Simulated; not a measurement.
# TaBr4: one candidate of a structure search, part 3 of 4

Aim: relax a trial structure of TaBr4 and see where it ends.

DFT PBE, scalar-relativistic, plane waves, PAW. The steps go on from the part before.

**5. Another rough relaxation**

The end of the coarse run is made exact in the group found at a tolerance of 0.06 Å and reduced to its primitive cell.

Input file input.yaml:

```yaml
crystal:
  lattice:
    - [6.0242523254, 0.0, 0.0]
    - [-3.0121261627, 5.2171555526, 0.0]
    - [0.0, 0.0, 4.9912989057]
  atoms:
    - { symbol: Ta, position: [0.0, 0.0, 0.5], spin: 0.84 }
    - { symbol: Br, position: [0.0, 0.0, 0.0] }
    - { symbol: Br, position: [0.5, 0.0, 0.5] }
    - { symbol: Br, position: [0.0, 0.5, 0.5] }
    - { symbol: Br, position: [0.5, 0.5, 0.5] }
basis:
  ecutwfc: 420
kpoints:
  mp_grid: { grid: [3, 3, 4] }
hamiltonian:
  xc: pbe
scf:
  occupations: { method: gaussian, width: 0.1 }
  lower_state_search: "off"
output:
  forces: true
  stress: true
  eigenvalues: true
  populations: true
magnetization:
  spin_polarized: true
relax:
  adjacent_minimum: "off"
  f_tol: 0.04
  max_steps: 70
  cell: { stress_tol: 0.4 }
```

On the command line:

```
dft run input.yaml --threads 1 --pin off --max-ram 2560MiB --backend cpu --events-out ev --progress --plain --runs-dir out
```

Standard output:

```text
Warning: RAYON_NUM_THREADS=1 ignored (pool sized by the plan → 1); use --threads N
Engine: dft, aarch64-unknown-linux-gnu
Pseudopotentials: kind: paw
Pseudopotential: Ta, paw, valence charge 13, recommended cutoff 420 eV (normal), Ta.paw
Pseudopotential: Br, paw, valence charge 7, recommended cutoff 420 eV (normal), Br.paw
Functional definition: PBE
  parameter kappa = 0.804
  parameter beta = 0.06672455060314922
  exchange = pbe_x(kappa = kappa, mu = beta*pi^2/3)
  correlation = pbe_c(beta = beta)
Crystal: 5 atoms, lattice volume = 156.874 Å³
Basis set: ecut = 420 eV, 3023 PW (Γ), exchange–correlation on 90×90×72 points (8 copies of the dense FFT grid, shifted against one another)
Bands: 26, of which v1, the nominal top of the filled ones, is band 21 counted from 1 (20 counted from 0)
Symmetry: 24 space group operations
Space group: P6/mmm (ITA 191), of the structure as read, at distance tolerance 5.4e-5 Å
Magnetic group: BNS 191.233 (UNI 1463), of the structure as read, at distance tolerance 5.4e-5 Å
k-points: 9 of 36
Non-local potential: Ta, projectors of the file, l = 0: 3, l = 1: 2, l = 2: 2, l = 3: 1
Non-local potential: Br, projectors of the file, l = 0: 2, l = 1: 2, l = 2: 2
PAW form: soft (Blöchl's): semilocal exchange-correlation on the pseudo side does not see the compensation charge
PAW one-centre angular grid: Ta, 590 points (default); XC on 64 Gauss nodes
PAW one-centre angular grid: Br, 110 points (default); XC on 64 Gauss nodes
Initial density: superposition of atomic densities (chi_scale 0.1, normalization cell, long waves kept (reshape's long-wave potential 0.01 eV rms))
Starting moments: Σ|m| = 0.84 μB on 1 of 5 sites
Initial wavefunctions: pseudopotential atomic-orbital guess
Functional: x = pbe(κ = 0.804, μ = 0.2195149727645171), c = pbe(β = 0.06672455060314922)
SCF iter   1: F=—  HF=-21065.417734 eV  |F-HF|=—  |Δ(HF+E_count)|=         —  Δρ=2.62e-2 (↑2.32e-2 ↓2.62e-2)  dr2=9.39e0  dr2_m=7.20e-2  M=0.986 μB ∫|m|=1.025 μB  β_m=0.30  ethr=3.10e-3  ⟨swp⟩=7.1  Hψ=2311  notcnv=0
preconditioner: auto → Kerker (q_TF=auto, 2.182 Å⁻¹)  [metal: Δε(μ)=0.065 eV  Ē_g=7.439 eV  σ=0.100 eV  W_gap=0.34  n_scr=26 (ndim 8)  ℏωp=17.0 eV  f_vac=0.127  D(μ)=9.77/eV (n_scr^D=94)]
spin=Collinear: Kerker preconditioning applied to the charge; magnetization (m = ρ↑ − ρ↓) channel mixes plain (no charge-response kernel on spin).
SCF iter   2: F=—  HF=-21064.324475 eV  |F-HF|=—  |Δ(HF+E_count)|=    1.09e0  Δρ=9.64e-3 (↑8.02e-3 ↓9.64e-3)  dr2=3.02e-1  dr2_m=6.17e-2  M=1.120 μB ∫|m|=1.163 μB  β_m=0.30  ethr=3.10e-3  ⟨swp⟩=3.0  Hψ=801  notcnv=0  defer=4
SCF iter   3: F=—  HF=-21064.324861 eV  |F-HF|=—  |Δ(HF+E_count)|=   3.86e-4  Δρ=6.32e-3 (↑6.32e-3 ↓6.15e-3)  dr2=1.53e-1  dr2_m=3.03e-2  M=1.194 μB ∫|m|=1.250 μB  β_m=1.00  ethr=7.36e-4  ⟨swp⟩=1.2  Hψ=564  notcnv=0  defer=4
SCF iter   4: F=—  HF=-21064.473611 eV  |F-HF|=—  |Δ(HF+E_count)|=   1.49e-1  Δρ=1.49e-2 (↑1.49e-2 ↓7.87e-3)  dr2=2.05e0  dr2_m=3.92e-2  M=1.688 μB ∫|m|=1.747 μB  β_m=1.00  ethr=3.74e-4  ⟨swp⟩=2.2  Hψ=848  notcnv=0  defer=4
SCF iter   5: F=—  HF=-21064.397272 eV  |F-HF|=—  |Δ(HF+E_count)|=   7.63e-2  Δρ=4.18e-3 (↑4.18e-3 ↓4.08e-3)  dr2=6.23e-2  dr2_m=1.83e-2  M=2.096 μB ∫|m|=2.148 μB  β_m=1.00  ethr=3.74e-4  ⟨swp⟩=2.0  Hψ=731  notcnv=0  defer=5
SCF iter   6: F=—  HF=-21064.439390 eV  |F-HF|=—  |Δ(HF+E_count)|=   4.21e-2  Δρ=3.48e-3 (↑3.29e-3 ↓3.48e-3)  dr2=1.83e-1  dr2_m=7.46e-4  M=2.110 μB ∫|m|=2.214 μB  β_m=0.30  ethr=1.52e-4  ⟨swp⟩=2.0  Hψ=822  notcnv=0  defer=5
Mixer restart at iter 6: flushing history
spin-set hold released at iteration 6 (site moments contracting): the magnetisation degrees of freedom join the quasi-Newton model from the next iteration; the mixer history was flushed
SCF iter   7: F=—  HF=-21064.432246 eV  |F-HF|=—  |Δ(HF+E_count)|=   7.14e-3  Δρ=3.83e-3 (↑3.83e-3 ↓2.94e-3)  dr2=3.11e-2  dr2_m=1.43e-2  M=2.496 μB ∫|m|=2.552 μB  β_m=0.27  ethr=1.52e-4  ⟨swp⟩=1.5  Hψ=512  notcnv=0  defer=5
SCF iter   8: F=—  HF=-21064.435780 eV  |F-HF|=—  |Δ(HF+E_count)|=   3.53e-3  Δρ=3.00e-3 (↑3.00e-3 ↓2.43e-3)  dr2=9.46e-3  dr2_m=1.00e-2  M=2.504 μB ∫|m|=2.564 μB  β_m=0.04  ethr=7.58e-5  ⟨swp⟩=1.0  Hψ=555  notcnv=0  defer=5
SCF iter   9: F=—  HF=-21064.438223 eV  |F-HF|=—  |Δ(HF+E_count)|=   2.44e-3  Δρ=2.31e-3 (↑2.31e-3 ↓2.07e-3)  dr2=2.91e-3  dr2_m=6.66e-3  M=2.485 μB ∫|m|=2.551 μB  β_m=0.06  ethr=2.31e-5  ⟨swp⟩=1.1  Hψ=472  notcnv=0  defer=5
SCF iter  10: F=—  HF=-21064.443746 eV  |F-HF|=—  |Δ(HF+E_count)|=   5.52e-3  Δρ=1.67e-3 (↑1.67e-3 ↓1.52e-3)  dr2=3.41e-3  dr2_m=3.33e-3  M=2.498 μB ∫|m|=2.571 μB  β_m=0.36  ethr=7.11e-6  ⟨swp⟩=2.4  Hψ=741  notcnv=0  defer=5
SCF iter  11: F=—  HF=-21064.454177 eV  |F-HF|=—  |Δ(HF+E_count)|=   1.04e-2  Δρ=1.71e-3 (↑1.71e-3 ↓1.03e-3)  dr2=2.63e-2  dr2_m=4.45e-4  M=2.566 μB ∫|m|=2.659 μB  β_m=0.68  ethr=7.11e-6  ⟨swp⟩=2.1  Hψ=834  notcnv=0  defer=5  recentre
SCF iter  12: F=—  HF=-21064.453594 eV  |F-HF|=—  |Δ(HF+E_count)|=   5.83e-4  Δρ=4.81e-4 (↑4.53e-4 ↓4.81e-4)  dr2=2.24e-3  dr2_m=8.40e-5  M=2.696 μB ∫|m|=2.788 μB  β_m=0.86  ethr=7.11e-6  ⟨swp⟩=2.0  Hψ=778  notcnv=0  defer=5
SCF iter  13: F=—  HF=-21064.453580 eV  |F-HF|=—  |Δ(HF+E_count)|=   1.38e-5  Δρ=1.83e-4 (↑1.02e-4 ↓1.83e-4)  dr2=1.11e-4  dr2_m=2.26e-5  M=2.710 μB ∫|m|=2.802 μB  β_m=0.93  ethr=5.47e-6  ⟨swp⟩=1.0  Hψ=460  notcnv=0  defer=5
SCF iter  14: F=—  HF=-21064.453686 eV  |F-HF|=—  |Δ(HF+E_count)|=   1.06e-4  Δρ=7.01e-5 (↑7.01e-5 ↓4.00e-5)  dr2=2.60e-5  dr2_m=2.85e-6  M=2.709 μB ∫|m|=2.801 μB  β_m=0.97  ethr=2.71e-7  ⟨swp⟩=2.1  Hψ=735  notcnv=0  defer=5
SCF iter  15: F=—  HF=-21064.453696 eV  |F-HF|=—  |Δ(HF+E_count)|=   9.98e-6  Δρ=3.27e-5 (↑3.27e-5 ↓1.57e-5)  dr2=3.14e-6  dr2_m=7.33e-7  M=2.711 μB ∫|m|=2.804 μB  β_m=0.98  ethr=6.35e-8  ⟨swp⟩=2.2  Hψ=756  notcnv=0  defer=5
SCF iter  16: F=—  HF=-21064.453697 eV  |F-HF|=—  |Δ(HF+E_count)|=   6.52e-7  Δρ=1.21e-5 (↑1.21e-5 ↓1.11e-5)  dr2=1.32e-7  dr2_m=1.84e-7  M=2.711 μB ∫|m|=2.805 μB  β_m=0.99  ethr=7.65e-9  ⟨swp⟩=1.7  Hψ=556  notcnv=0  defer=5
iter 17 did not close the SCF: its close was put off for a magnetic moment that had not settled (scf_convergence_deferred on its scf_iter line)
SCF iter  17: F=-21064.453697 eV  HF=-21064.453697 eV  |F-HF|=8.08e-9  |Δ(HF+E_count)|=   4.00e-7  Δρ=4.75e-6 (↑2.39e-6 ↓4.75e-6)  dr2=5.39e-8  dr2_m=1.63e-8  M=2.711 μB ∫|m|=2.804 μB  β_m=1.00  ethr=2.44e-10  ⟨swp⟩=8.0  Hψ=2024  notcnv=0
iter 18 did not close the SCF: its close was put off for a magnetic moment that had not settled (scf_convergence_deferred on its scf_iter line)
SCF iter  18: F=-21064.453697 eV  HF=-21064.453697 eV  |F-HF|=4.62e-9  |Δ(HF+E_count)|=   7.33e-8  Δρ=1.56e-6 (↑1.56e-6 ↓1.47e-6)  dr2=9.13e-9  dr2_m=2.79e-9  M=2.710 μB ∫|m|=2.803 μB  β_m=1.00  ethr=1.32e-10  ⟨swp⟩=2.6  Hψ=1626  notcnv=0
SCF iter  19: F=-21064.453697 eV  HF=-21064.453697 eV  |F-HF|=3.64e-12  |Δ(HF+E_count)|=   2.96e-9  Δρ=1.59e-7 (↑1.59e-7 ↓9.02e-8)  dr2=1.17e-10  dr2_m=6.04e-12  M=2.710 μB ∫|m|=2.803 μB  ethr=2.23e-11  ⟨swp⟩=1.6  Hψ=1288  notcnv=0
SCF 1 converged in 19 iterations: F = -21064.453697 eV  dr2 = 1.17e-10
relax step   1: F+E_penalty+E_count = -21064.45369715 eV  Δ(F+E_penalty+E_count) = +0.000e0 eV  max|allowed force component| = 3.734e-30 eV/Å  Δτ_max = 0.0000 Å  P = +0.851 GPa  Ω = 156.874 Å³  (19 SCF iters, dr2 threshold 1.00e-7 eV, accepted)
Crystal: 5 atoms, lattice volume = 160.705 Å³
Basis set: ecut = 420 eV, 3119 PW (Γ), exchange–correlation on 90×90×72 points (8 copies of the dense FFT grid, shifted against one another)
Initial density: handed on by an earlier stage of this run
Starting moments: Σ|m| = 0.84 μB on 1 of 5 sites; this step starts from the density that it was given
Initial wavefunctions: those handed on with the density
iter 1 solved again at ethr=1.51e-4 eV; its pass at ethr=3.10e-3 eV (dr2=6.19e-2 eV) is discarded
SCF iter   1: F=—  HF=-21064.477548 eV  |F-HF|=—  |Δ(HF+E_count)|=         —  Δρ=2.21e-3 (↑2.21e-3 ↓1.51e-3)  dr2=6.01e-2  dr2_m=5.85e-4  M=2.664 μB ∫|m|=2.778 μB  β_m=0.30  ethr=1.51e-4  ⟨swp⟩=2.0  Hψ=2497  notcnv=0
preconditioner: auto → none  [metal: Δε(μ)=0.036 eV  Ē_g=8.149 eV  σ=0.100 eV  W_gap=0.20  n_scr=26 (ndim 8)  ℏωp=16.8 eV  f_vac=0.152  D(μ)=7.02/eV (n_scr^D=70)]
SCF iter   2: F=—  HF=-21064.484265 eV  |F-HF|=—  |Δ(HF+E_count)|=   6.72e-3  Δρ=3.75e-3 (↑3.75e-3 ↓9.97e-4)  dr2=9.23e-2  dr2_m=4.04e-3  M=2.775 μB ∫|m|=2.870 μB  β_m=0.19  ethr=1.47e-4  ⟨swp⟩=2.1  Hψ=754  notcnv=0
SCF iter   3: F=—  HF=-21064.472482 eV  |F-HF|=—  |Δ(HF+E_count)|=   1.18e-2  Δρ=1.53e-3 (↑1.53e-3 ↓6.51e-4)  dr2=1.04e-2  dr2_m=1.03e-3  M=2.770 μB ∫|m|=2.867 μB  β_m=0.61  ethr=1.47e-4  ⟨swp⟩=1.0  Hψ=524  notcnv=0
SCF iter   4: F=—  HF=-21064.473014 eV  |F-HF|=—  |Δ(HF+E_count)|=   5.31e-4  Δρ=1.60e-3 (↑1.60e-3 ↓9.33e-4)  dr2=2.33e-2  dr2_m=7.71e-4  M=2.709 μB ∫|m|=2.821 μB  β_m=0.52  ethr=2.55e-5  ⟨swp⟩=2.3  Hψ=759  notcnv=0
SCF iter   5: F=—  HF=-21064.471297 eV  |F-HF|=—  |Δ(HF+E_count)|=   1.72e-3  Δρ=5.01e-4 (↑5.01e-4 ↓3.71e-4)  dr2=2.48e-3  dr2_m=9.25e-5  M=2.743 μB ∫|m|=2.846 μB  β_m=0.52  ethr=2.55e-5  ⟨swp⟩=1.0  Hψ=483  notcnv=0
SCF iter   6: F=—  HF=-21064.471120 eV  |F-HF|=—  |Δ(HF+E_count)|=   1.77e-4  Δρ=2.43e-4 (↑2.43e-4 ↓2.27e-4)  dr2=5.74e-4  dr2_m=3.67e-5  M=2.749 μB ∫|m|=2.850 μB  β_m=0.76  ethr=6.05e-6  ⟨swp⟩=1.0  Hψ=458  notcnv=0
SCF iter   7: F=—  HF=-21064.471096 eV  |F-HF|=—  |Δ(HF+E_count)|=   2.35e-5  Δρ=1.06e-4 (↑1.06e-4 ↓8.51e-5)  dr2=8.18e-5  dr2_m=6.32e-6  M=2.750 μB ∫|m|=2.851 μB  β_m=0.72  ethr=1.40e-6  ⟨swp⟩=1.0  Hψ=458  notcnv=0
SCF iter   8: F=—  HF=-21064.471168 eV  |F-HF|=—  |Δ(HF+E_count)|=   7.22e-5  Δρ=6.76e-5 (↑6.76e-5 ↓4.77e-5)  dr2=3.42e-5  dr2_m=2.25e-6  M=2.750 μB ∫|m|=2.851 μB  β_m=0.86  ethr=2.00e-7  ⟨swp⟩=1.3  Hψ=464  notcnv=0
SCF iter   9: F=—  HF=-21064.471166 eV  |F-HF|=—  |Δ(HF+E_count)|=   2.16e-6  Δρ=1.81e-5 (↑1.81e-5 ↓1.24e-5)  dr2=2.30e-6  dr2_m=1.71e-7  M=2.750 μB ∫|m|=2.851 μB  β_m=0.91  ethr=8.35e-8  ⟨swp⟩=1.2  Hψ=478  notcnv=0
iter 10 did not close the SCF: its close was put off until two iterations running show no level that it waits for move by more than its bar (scf_convergence_deferred on its scf_iter line)
SCF iter  10: F=-21064.471166 eV  HF=-21064.471166 eV  |F-HF|=1.05e-8  |Δ(HF+E_count)|=   1.13e-7  Δρ=1.59e-6 (↑1.59e-6 ↓9.65e-7)  dr2=1.40e-8  dr2_m=1.02e-9  M=2.751 μB ∫|m|=2.851 μB  β_m=0.78  ethr=1.22e-9  ⟨swp⟩=5.5  Hψ=1920  notcnv=0
iter 11 did not close the SCF: its close was put off until two iterations running show no level that it waits for move by more than its bar (scf_convergence_deferred on its scf_iter line)
SCF iter  11: F=-21064.471166 eV  HF=-21064.471166 eV  |F-HF|=9.46e-11  |Δ(HF+E_count)|=   2.36e-9  Δρ=4.22e-7 (↑4.22e-7 ↓3.21e-7)  dr2=4.52e-10  dr2_m=1.43e-10  M=2.751 μB ∫|m|=2.851 μB  β_m=0.89  ethr=3.42e-11  ⟨swp⟩=1.5  Hψ=1266  notcnv=0
SCF iter  12: F=-21064.471166 eV  HF=-21064.471166 eV  |F-HF|=2.55e-11  |Δ(HF+E_count)|=  1.67e-10  Δρ=1.06e-7 (↑1.06e-7 ↓5.41e-8)  dr2=5.28e-11  dr2_m=5.92e-12  M=2.751 μB ∫|m|=2.851 μB  ethr=1.10e-12  ⟨swp⟩=1.0  Hψ=1275  notcnv=0
SCF 2 converged in 12 iterations: F = -21064.471166 eV  dr2 = 5.28e-11
relax step   2: F+E_penalty+E_count = -21064.47116622 eV  Δ(F+E_penalty+E_count) = -1.747e-2 eV  max|allowed force component| = 7.047e-30 eV/Å  Δτ_max = 0.0000 Å  P = -0.203 GPa  Ω = 160.705 Å³  energy of the carried Pulay correction = -3.642e-4 eV  (12 SCF iters, dr2 threshold 5.00e-7 eV, accepted)
Initial wavefunctions: pseudopotential atomic-orbital guess (no wavefunctions were taken with the density)
iter 1 solved again at ethr=1.69e-7 eV; its pass at ethr=3.10e-3 eV (dr2=6.91e-5 eV) is discarded
SCF iter   1: F=—  HF=-21064.470471 eV  |F-HF|=—  |Δ(HF+E_count)|=         —  Δρ=5.81e-5 (↑5.81e-5 ↓4.59e-5)  dr2=4.64e-7  dr2_m=7.16e-8  M=2.751 μB ∫|m|=2.851 μB  β_m=0.30  ethr=1.69e-7  ⟨swp⟩=4.0  Hψ=3966  notcnv=0
preconditioner: auto → Kerker (q_TF=auto, 2.173 Å⁻¹)  [metal: Δε(μ)=0.033 eV  Ē_g=8.094 eV  σ=0.100 eV  W_gap=0.18  n_scr=26 (ndim 8)  ℏωp=16.8 eV  f_vac=0.150  D(μ)=5.65/eV (n_scr^D=46)]
spin=Collinear: Kerker preconditioning applied to the charge; magnetization (m = ρ↑ − ρ↓) channel mixes plain (no charge-response kernel on spin).
SCF iter   2: F=—  HF=-21064.471025 eV  |F-HF|=—  |Δ(HF+E_count)|=   5.54e-4  Δρ=4.09e-5 (↑4.09e-5 ↓3.23e-5)  dr2=2.27e-7  dr2_m=3.44e-8  M=2.751 μB ∫|m|=2.851 μB  β_m=0.64  ethr=1.13e-9  ⟨swp⟩=2.6  Hψ=871  notcnv=0
SCF iter   3: F=—  HF=-21064.471552 eV  |F-HF|=—  |Δ(HF+E_count)|=   5.27e-4  Δρ=2.60e-6 (↑2.60e-6 ↓1.68e-6)  dr2=1.87e-8  dr2_m=1.17e-9  M=2.751 μB ∫|m|=2.851 μB  β_m=0.56  ethr=5.53e-10  ⟨swp⟩=2.5  Hψ=827  notcnv=0
SCF iter   4: F=-21064.471553 eV  HF=-21064.471553 eV  |F-HF|=4.15e-9  |Δ(HF+E_count)|=   9.98e-7  Δρ=3.38e-7 (↑3.10e-7 ↓3.38e-7)  dr2=4.39e-10  dr2_m=2.15e-11  M=2.751 μB ∫|m|=2.851 μB  ethr=7.80e-12  ⟨swp⟩=4.6  Hψ=2018  notcnv=0
SCF 3 converged in 4 iterations: F = -21064.471553 eV  dr2 = 4.39e-10
relax step   3: F+E_penalty+E_count = -21064.47155331 eV  Δ(F+E_penalty+E_count) = -3.871e-4 eV  max|allowed force component| = 8.257e-30 eV/Å  Δτ_max = 0.0000 Å  P = -0.203 GPa  Ω = 160.705 Å³  stress off target by 2.12e-1 GPa  SCF on the basis re-selected at this cell (its energy is not comparable with the rows above)  (4 SCF iters)
basis re-selected at this cell: Δ(F+E_penalty+E_count) = -3.871e-4 eV, ΔP = -0.000 GPa vs the last step (what re-selecting the basis moved, of the pressure what is left beyond the Pulay correction that the steps carried, after the strain that the cell walked since its last selection, with what the two solves' SCF thresholds leave and, on support functions, any second-order correction that the steps lacked; it is no measure of the basis error at this ecutwfc). This SCF's stress stands 2.12e-1 GPa from its target on what of the cell is left free (relax.cell.stress_tol is 4.00e-1 GPa) and its largest allowed force component is 8.26e-30 eV/Å (relax.f_tol is 4.00e-2 eV/Å): within both
SCF converged after 4 iterations
Magnetization: 2.7505 μB (21.8753 up, 19.1247 down)
Absolute magnetization: 2.8386 μB (∫|ρ↑−ρ↓|, with the PAW one-centre terms)
Spin contamination: 0.0285 ħ² per cell (⟨S²⟩ above its minimum at these occupations)
Per-site moments (μB) at R_I (Å): [(1.2480665655443695, 1.0496432651157985), (-0.013384043477374175, 1.0496432651157985), (0.19663138772300245, 1.2454297268322485), (0.19663138772300304, 1.2454297268322485), (0.19663138772300326, 1.2454297268322485)]
Free energy (F): -21064.471553 eV
Harris-Foulkes:  -21064.471553 eV  (|F-HF|=4.15e-9)
Internal energy: -21064.443307 eV  (E = F + TS)
E sigma→0 (E₀):  -21064.457430 eV
Entropy (-TS):   -0.028246 eV (-5.649 meV/atom)
Fermi energy:    4.651469 eV
--- Per-component energies (eV) ---
  E_band       = -369.082791
  E_kinetic    = 894.933980
  E_local      = -2422.494579  (includes V_loc(G=0)·N_el)
  E_nonlocal   = 294.978250
  E_hartree    = 817.150103
  E_xc         = -1271.126922
  E_vxc        = -611.655013  (∫ρ·V_xc dr)
  E_paw        = -17383.334062  (= ΣΔE_a)
  E_vpaw       = -159.146201  (= ΣTr[D̂ρ^β])
  E_aug_tail   = 0.000137  (compensation charges beyond the density's cutoff)
  E_ewald      = -1994.550215
  E_smearing   = -0.028246  (= −TS)
  E_closure    = -0.000000  (closes the sum)
  Σ components = -21064.471553   (vs F -21064.471553, Δ=0.00e0)
--- Forces (eV/Å), atoms counted from 1 ---
  atom   1  Ta    -0.00000000     0.00000000     0.00000000
  atom   2  Br     0.00000000    -0.00000000     0.00000000
  atom   3  Br    -0.00000000     0.00000000     0.00000000
  atom   4  Br    -0.00000000     0.00000000     0.00000000
  atom   5  Br    -0.00000000    -0.00000000     0.00000000
  max |Σ_I F_I| component: 1.97e-29 eV/Å
--- Stress (GPa, compression-positive) ---
       -0.211670      -0.000000       0.000000
        0.000000      -0.211670       0.000000
        0.000000       0.000000      -0.186733
  P = ⅓ Tr σ = -0.2034 GPa (-2.034 kbar)
--- Band table (eV; the first three rows and the last of 18) ---
  k-point 0 ↑: bands = ["-64.9732", "-31.6905", "-31.4978", "-31.4978", "-11.9186", "-11.4008", "-9.9345", "-9.9345", "-1.3554", "-0.7924", "-0.7924", "-0.5564", "1.3280", "1.3280", "1.4176", "2.6533", "2.6533", "3.4197", "3.4860", "3.4860", "3.9270", "4.2721", "4.2721", "4.7488", "4.7488", "5.3034"]
  k-point 1 ↑: bands = ["-64.9732", "-31.6928", "-31.4977", "-31.4977", "-11.7445", "-11.4057", "-9.9311", "-9.9311", "-1.6715", "-1.3446", "-0.6920", "-0.6920", "0.7125", "0.7125", "0.9947", "2.5563", "2.5563", "3.4240", "3.9515", "4.2839", "4.2839", "4.4271", "4.4271", "4.7743", "4.7743", "7.7964"]
  k-point 2 ↑: bands = ["-64.9732", "-31.6951", "-31.4976", "-31.4976", "-11.5205", "-11.4468", "-9.9277", "-9.9277", "-2.5645", "-1.3338", "-0.5205", "-0.5205", "0.2080", "0.2080", "0.7749", "2.4639", "2.4639", "3.4283", "3.9675", "4.2952", "4.2952", "4.7295", "4.7295", "5.3750", "5.3750", "10.4963"]
  k-point 8 ↓: bands = ["-64.2515", "-30.7920", "-30.4344", "-30.4344", "-11.4481", "-10.5873", "-10.5873", "-9.7792", "-2.4430", "-0.2869", "0.0588", "0.0588", "0.2359", "0.2359", "2.1363", "2.1363", "2.1982", "2.1982", "2.5332", "3.9616", "6.7923", "6.7923", "6.9750", "6.9750", "8.3678", "10.2820"]
--- Relaxed structure (2 steps of the walk, 2 accepted, 1 SCFs on fresh bases) ---
  F+E_penalty+E_count = -21064.47155331 eV   max|allowed force component| = 8.257e-30 eV/Å   (the final SCF, on the basis selected at the relaxed cell)
  cell:  # Å, volume = 160.7048 Å³
    - [6.038447160398782, -2.1512627974789545e-34, 0.0]
    - [-3.019223580199391, 5.229448640315352, 2.1205768980475532e-18]
    - [0.0, 2.02877469225519e-18, 5.089179467228114]
  atoms:
    - { symbol: Ta, position: [4.81482486096809e-35, 7.222237291452134e-35, 0.5] }
    - { symbol: Br, position: [-8.296796374912725e-35, -2.953226025130451e-35, 0.0] }
    - { symbol: Br, position: [0.5000000000000001, 0.0, 0.5] }
    - { symbol: Br, position: [-5.560813921372957e-17, 0.5, 0.5] }
    - { symbol: Br, position: [0.5, 0.5, 0.5] }
--- Löwdin populations: 5 sites ---
  site symbol       q [e]    m [muB]
     0     Ta     12.3239     2.1069
     1     Br      7.0200    -0.0319
     2     Br      7.1495     0.2049
     3     Br      7.1495     0.2049
     4     Br      7.1495     0.2049
  spilling = 0.005065 (of n_electrons = 41.000000)
```

Wall time 20 s (1 thread of Arm Neoverse V1, shared host); peak memory 0.43 GiB.

Step by step:

```csv
step,energy from step 1 (eV/cell),largest force component (eV/Å),pressure (GPa),volume (Å³)
1,0.0000,0.0000,0.85,156.87
2,-0.0175,0.0000,-0.20,160.70
3,-0.0179,0.0000,-0.20,160.70
```

Step 1 is the start. Step 3 repeats the geometry before it on a plane-wave basis chosen anew for that cell, so its energy need not be comparable with the rows above.

|  | before | after | change |
| --- | --- | --- | --- |
| a (Å) | 6.024 | 6.038 | +0.2 % |
| b (Å) | 6.024 | 6.038 | +0.2 % |
| c (Å) | 4.991 | 5.089 | +2.0 % |
| volume (Å³/atom) | 31.37 | 32.14 | +2.4 % |
| shortest distance (Å) | 2.496 | 2.545 | +2.0 % |
| space group (0.01 Å) | P6/mmm | P6/mmm | same |

Forces and stress were held to the start's 24 operations: a distortion of lower symmetry was not tested.

Site by site:

| atom | moment in the atom's sphere (μB) | Löwdin electrons |
| --- | --- | --- |
| Ta1 | 1.25 | 12.32 |
| Br2 | -0.01 | 7.02 |
| Br3 | 0.20 | 7.15 |
| Br4 | 0.20 | 7.15 |
| Br5 | 0.20 | 7.15 |

The Löwdin counts miss 0.21 of the 41 electrons, which the atomic orbitals do not span, so they are no charges.

[end of part 3 of 4]
